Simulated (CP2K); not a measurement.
# C4H6BCl (SMILES C=C=C(C)BCl): GFN1-xTB

Aim: the vertical electron affinity of C4H6BCl at GFN1-xTB, from 2 runs. 

The calculation is run with CP2K 2026.2.

2 further runs of the same task are left out: 2 set aside as unsound or not needed.

## (1) The molecule

C4H6BCl has 12 atoms, charge 0, and is taken as a singlet. SMILES: `C=C=C(C)BCl`. The coordinates come from a PBE0-D4/def2-TZVP relaxation. This is one conformer, not always the lowest.

Bond lengths: C1–C2 1.297 Å, C2–C3 1.315 Å, C3–C4 1.506 Å, C3–B5 1.533 Å, B5–Cl6 1.754 Å, C1–H7 1.085 Å, C1–H8 1.085 Å, C4–H9 1.093 Å, C4–H10 1.090 Å, C4–H11 1.093 Å, B5–H12 1.190 Å. Some angles: C1–C2–C3 178.7°, C2–C3–C4 122.2°, C2–C3–B5 114.2°, C4–C3–B5 123.6°, C3–B5–Cl6 120.1°, C2–C1–H7 121.1°, C2–C1–H8 121.1°, C3–C4–H9 110.4°, C3–C4–H10 111.6°, C3–C4–H11 110.4°.

## (2) Energy and forces at GFN1-xTB

File run.inp:

```
&FORCE_EVAL
    METHOD Quickstep
    &DFT
        # Quickstep
        &QS
            METHOD XTB
            EPS_DEFAULT 1.0E-10
            &XTB
                GFN_TYPE TBLITE
                &TBLITE
                    METHOD GFN1
                &END TBLITE
                CHECK_ATOMIC_CHARGES F
            &END XTB
        &END QS
        # isolated system
        &POISSON
            PERIODIC NONE
            POISSON_SOLVER ANALYTIC
        &END POISSON
        # self-consistent field
        &SCF
            SCF_GUESS ATOMIC
            EPS_SCF 1.0E-07
            MAX_SCF 150
            ADDED_MOS 2
            &DIAGONALIZATION
                ALGORITHM STANDARD
            &END DIAGONALIZATION
            &MIXING
                METHOD DIRECT_P_MIXING
                ALPHA 0.4
            &END MIXING
            &SMEAR ON
                METHOD FERMI_DIRAC
                ELECTRONIC_TEMPERATURE [K] 300
            &END SMEAR
        &END SCF
        &PRINT
            &MOMENTS
                PERIODIC F
                REFERENCE COM
                MAX_MOMENT 1
            &END MOMENTS
            &MO ON
                ENERGIES T
                OCCUPATION_NUMBERS T
                NDIGITS 6
                &EACH
                    QS_SCF 0
                &END EACH
                ADD_LAST NUMERIC
            &END MO
            &HIRSHFELD OFF
            &END HIRSHFELD
        &END PRINT
    &END DFT
    &SUBSYS
        # vacuum box
        &CELL
            ABC 11.1 12.8 12.6
            PERIODIC NONE
        &END CELL
        &COORD
            C      0.608000    -1.383600    -1.772100
            C      0.265400    -0.607300    -0.791800
            C     -0.097800     0.196400     0.183600
            C      0.359200    -0.008700     1.604000
            B     -1.016100     1.342200    -0.256100
            Cl    -1.594900     2.505900     0.922200
            H      0.012100    -2.252100    -2.033200
            H      1.499500    -1.185500    -2.358100
            H      0.899100     0.871600     1.960600
            H      1.008700    -0.879200     1.695000
            H     -0.500700    -0.141300     2.264800
            H     -1.365300     1.486500    -1.384900
        &END COORD
        &TOPOLOGY
            &CENTER_COORDINATES
            &END CENTER_COORDINATES
        &END TOPOLOGY
    &END SUBSYS
    &PRINT
        &FORCES ON
        &END FORCES
    &END PRINT
&END FORCE_EVAL

&GLOBAL
    PROJECT run
    RUN_TYPE ENERGY_FORCE
    PRINT_LEVEL MEDIUM
&END GLOBAL
```

Started as:

```
$ OMP_NUM_THREADS=1 cp2k.psmp -i run.inp > run.out 2>&1
```

Output:

```text
CP2K| version string:                                       CP2K version 2026.2
[...]
 GLOBAL| Method name                                                        CP2K
[...]
 GLOBAL| Run type                                                   ENERGY_FORCE
[...]
                             - Atoms:                                         12
[...]
                             - Spherical basis functions:                     41
[...]
 Number of electrons:                                                         32
[...]
  *** SCF run converged in    12 steps ***
[...]
  Fermi energy:                                                -0.32845982139289
[...]
 TB_DIPOLE| Moment [Debye]          0.93798818      -1.49558676      -0.61850431
 TB_DIPOLE| Derivative [a.u.]       0.00000000       0.00000000       0.00000000
[...]
 ENERGY| Total FORCE_EVAL ( QS ) energy [hartree]            -17.308166243041860
 FORCES| Atomic forces [hartree/bohr]
 FORCES|   Atom     x               y               z               |f|
 FORCES|      1 -6.91337430E-04  1.47791218E-03  1.90447018E-03   2.50782347E-03
 FORCES|      2  3.76183030E-03 -4.51304686E-03  2.33293610E-03   6.32151486E-03
 FORCES|      3 -2.28373072E-03  4.35137880E-04 -8.89769500E-03   9.19639860E-03
 FORCES|      4  3.12516267E-04  1.20156367E-03  5.44137787E-03   5.58121983E-03
 FORCES|      5 -3.14176710E-03  5.08154569E-03  2.23010222E-03   6.37700267E-03
 FORCES|      6  1.90813971E-04 -1.49302420E-05  8.24818578E-04   8.46734061E-04
 FORCES|      7  2.67810132E-03  1.04441166E-03 -1.69746039E-03   3.33832206E-03
 FORCES|      8 -2.15112799E-03 -2.43265703E-03 -6.56416218E-04   3.31301284E-03
 FORCES|      9  2.89077459E-04 -3.18082021E-05 -1.48291408E-03   1.51116237E-03
 FORCES|     10 -1.80811655E-04  4.09468994E-05 -7.09600309E-04   7.33418094E-04
 FORCES|     11 -4.57184398E-04 -5.65540315E-04 -1.33350080E-03   1.51890678E-03
 FORCES|     12  1.67361997E-03 -1.72353534E-03  2.04388184E-03   3.15420843E-03
 FORCES| Sum    -6.50521303E-19 -1.40295761E-16  2.39825521E-16
[...]
```

Run time: 0.3 s. Hardware: 1 thread of Arm Neoverse V1, shared host.

## (3) The doublet anion, same level

File calc.inp:

```
&GLOBAL
   PROJECT_NAME calc
   RUN_TYPE ENERGY_FORCE
   PRINT_LEVEL MEDIUM
&END GLOBAL
&FORCE_EVAL
   METHOD Quickstep
   &DFT
      CHARGE -1
      MULTIPLICITY 2
      SPIN_POLARIZED T
      &QS
         METHOD XTB
         EPS_DEFAULT 1.0E-10
         &XTB
            GFN_TYPE TBLITE
            &TBLITE
               METHOD GFN1
            &END TBLITE
            CHECK_ATOMIC_CHARGES F
         &END XTB
      &END QS
      &POISSON
         PERIODIC NONE
         POISSON_SOLVER ANALYTIC
      &END POISSON
      &SCF
         SCF_GUESS ATOMIC
         EPS_SCF 1.0E-07
         MAX_SCF 150
         ADDED_MOS 4
         &DIAGONALIZATION
            ALGORITHM STANDARD
         &END DIAGONALIZATION
         &MIXING
            METHOD DIRECT_P_MIXING
            ALPHA 0.4
         &END MIXING
      &END SCF
      &PRINT
         &MOMENTS
            PERIODIC F
            REFERENCE COM
            MAX_MOMENT 1
         &END MOMENTS
         &MO ON
            ENERGIES T
            OCCUPATION_NUMBERS T
            NDIGITS 6
            &EACH
               QS_SCF 0
            &END EACH
            ADD_LAST NUMERIC
         &END MO
         &HIRSHFELD OFF
         &END HIRSHFELD
      &END PRINT
   &END DFT
   &SUBSYS
      &CELL
         ABC 11.1 12.8 12.6
         PERIODIC NONE
      &END CELL
      &COORD
         C      0.608000    -1.383600    -1.772100
         C      0.265400    -0.607300    -0.791800
         C     -0.097800     0.196400     0.183600
         C      0.359200    -0.008700     1.604000
         B     -1.016100     1.342200    -0.256100
         Cl    -1.594900     2.505900     0.922200
         H      0.012100    -2.252100    -2.033200
         H      1.499500    -1.185500    -2.358100
         H      0.899100     0.871600     1.960600
         H      1.008700    -0.879200     1.695000
         H     -0.500700    -0.141300     2.264800
         H     -1.365300     1.486500    -1.384900
      &END COORD
      &TOPOLOGY
         &CENTER_COORDINATES
         &END CENTER_COORDINATES
      &END TOPOLOGY
   &END SUBSYS
   &PRINT
      &FORCES ON
      &END FORCES
   &END PRINT
&END FORCE_EVAL
```

Started as:

```
$ OMP_NUM_THREADS=1 cp2k.psmp -i calc.inp > calc.out 2>&1
```

Output:

```text
CP2K| version string:                                       CP2K version 2026.2
[...]
 GLOBAL| Method name                                                        CP2K
[...]
 GLOBAL| Run type                                                   ENERGY_FORCE
[...]
                             - Atoms:                                         12
[...]
                             - Spherical basis functions:                     41
[...]
 Number of electrons:                                                         17
[...]
  *** SCF run converged in    15 steps ***
[...]
  Fermi energy:                                                -0.07577972543460
[...]
 TB_DIPOLE| Moment [Debye]          0.45704218      -0.16385176       1.55386935
 TB_DIPOLE| Derivative [a.u.]       0.00000000       0.00000000       0.00000000
[...]
 ENERGY| Total FORCE_EVAL ( QS ) energy [hartree]            -17.498868606482901
 FORCES| Atomic forces [hartree/bohr]
 FORCES|   Atom     x               y               z               |f|
 FORCES|      1  9.16365966E-04 -2.07730754E-03 -2.42923222E-03   3.32507178E-03
 FORCES|      2  1.69884619E-02 -2.74914879E-02 -1.25435128E-02   3.46659698E-02
 FORCES|      3 -3.37245113E-02  4.89720712E-02  6.48225668E-03   5.98132600E-02
 FORCES|      4 -6.52751510E-04  2.04630343E-03  3.89566517E-03   4.44855588E-03
 FORCES|      5  2.60905905E-02 -4.07515476E-02 -1.46294629E-02   5.05512486E-02
 FORCES|      6 -1.60058870E-02  3.19105574E-02  3.16405668E-02   4.77032238E-02
 FORCES|      7  1.15396046E-03 -6.11899893E-03 -6.85782593E-03   9.26302052E-03
 FORCES|      8  3.40360052E-03 -4.50832363E-03 -7.37253678E-03   9.28782950E-03
 FORCES|      9  2.03787777E-03  7.37739596E-04  5.46009460E-04   2.23502390E-03
 FORCES|     10  1.34385701E-03 -1.68334702E-03  5.39911389E-04   2.22061098E-03
 FORCES|     11 -1.08733072E-03 -1.51925437E-03  1.22679461E-03   2.23504965E-03
 FORCES|     12 -4.64233626E-04  4.83595408E-04 -4.98633529E-04   8.35471587E-04
 FORCES| Sum     9.99634403E-17 -1.33302657E-16 -8.01225405E-17
[...]
```

It took 0.35 s on 1 thread of Arm Neoverse V1, shared host.

## (4) Summary of results

At GFN1-xTB:

```
                                                  quantity         value
                             singlet C4H6BCl: total energy  -17.30817 Eh
singlet C4H6BCl: dipole moment (from atomic charges alone)        1.87 D
                              singlet C4H6BCl: HOMO energy     -11.77 eV
                              singlet C4H6BCl: LUMO energy      -8.06 eV
                            singlet C4H6BCl: HOMO–LUMO gap       3.71 eV
                 singlet C4H6BCl: largest force on an atom    0.473 eV/Å
                               doublet anion: total energy  -17.49887 Eh
         doublet anion: HOMO energy (highest over α and β)      -2.31 eV
          doublet anion: LUMO energy (lowest over α and β)      -1.82 eV
                   doublet anion: largest force on an atom    3.076 eV/Å
         vertical electron affinity (to the doublet anion)      5.189 eV
```

What this shows: At fixed nuclei the extra electron is bound by 5.19 eV (120 kcal/mol). The largest force (singlet C4H6BCl) is 0.47 eV/Å: the shape isn't a stationary point for this species at this level. A minimal valence basis can't be trusted even for the sign of an electron affinity. xTB total energies overstate such differences by several eV unless an empirical shift is taken off; none is applied here. The dipole (singlet C4H6BCl) comes from point charges on the atoms alone, without atomic dipoles, so it is partial.
